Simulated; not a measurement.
# BaAlGeH: the cost of one run

Program: an electronic-structure code. Level of theory: DFT PBEsol, all-electron LAPW, scalar-relativistic unless said. These are calculated values, not measurements.

### Step 1. The system as given

Symmetry: P3m1, No. 156, trigonal system. The conventional cell has a = 4.329 Å, b = 4.329 Å, c = 5.092 Å, α = 90.00°, β = 90.00°, γ = 120.00°. Ba (site symmetry 3m) is surrounded by 3 H at 2.57 Å. Al (site symmetry 3m) has 1 H at 1.74 Å as nearest neighbours. Around Ge (site symmetry 3m) lie 3 Al at 2.54 Å. H (site symmetry 3m) is surrounded by 1 Al at 1.74 Å.

As a file:

```cif
data_structure
_symmetry_space_group_name_H-M 'P 1'
_symmetry_Int_Tables_number 1
_cell_length_a 4.3290
_cell_length_b 4.3290
_cell_length_c 5.0918
_cell_angle_alpha 90.000
_cell_angle_beta 90.000
_cell_angle_gamma 120.000
_cell_volume 82.64
loop_
_atom_site_label
_atom_site_type_symbol
_atom_site_fract_x
_atom_site_fract_y
_atom_site_fract_z
_atom_site_occupancy
Ba1 Ba 0.00000 0.00000 0.99765 1
Al1 Al 0.66667 0.33333 0.53665 1
Ge1 Ge 0.33333 0.66667 0.45180 1
H1 H 0.66667 0.33333 0.87881 1
```

Cartesian axes are those of the input's lattice vectors. The structure goes back to a database entry.

### Step 2. Reference run, fine mesh, LAPW

Contents of input.yaml:

```yaml
crystal:
  lattice:
    - [4.32896378627, 0.0, 0.0]
    - [-2.16448189313, 3.74899261097, 0.0]
    - [0.0, 0.0, 5.09175551548]
  atoms:
    - { symbol: Ba, position: [0.0, 0.0, -0.002349315905] }
    - { symbol: Al, position: [0.666666666667, 0.333333333333, 0.53664570661] }
    - { symbol: Ge, position: [0.333333333333, 0.666666666667, 0.4517956777] }
    - { symbol: H, position: [0.666666666667, 0.333333333333, 0.878807931595] }
kpoints:
  mp_grid: { grid: [6, 6, 4] }
scf:
  occupations: { method: fixed }
hamiltonian:
  xc: pbesol
  pseudopotentials: { kind: all_electron, lapw: { basis_error: 0.001 } }
output:
  forces: true
  stress: true
  eigenvalues: true
  eigenstates:
    nscf_kmesh: { grid: [10, 10, 6] }
    de_dk: true
    e_range: [-9, 10.74120287712]
checkpoint:
  write: ck
  write_wavefunctions: false
```

Run with:

```
$ dft run input.yaml --threads 1 --pin off --max-ram 3072MiB --backend cpu --events-out ev --progress --plain --runs-dir out
```

What time and memory should one allow on 1 thread of Arm Neoverse V2, shared host?

About 74 s, with a peak of 0.4 GiB.
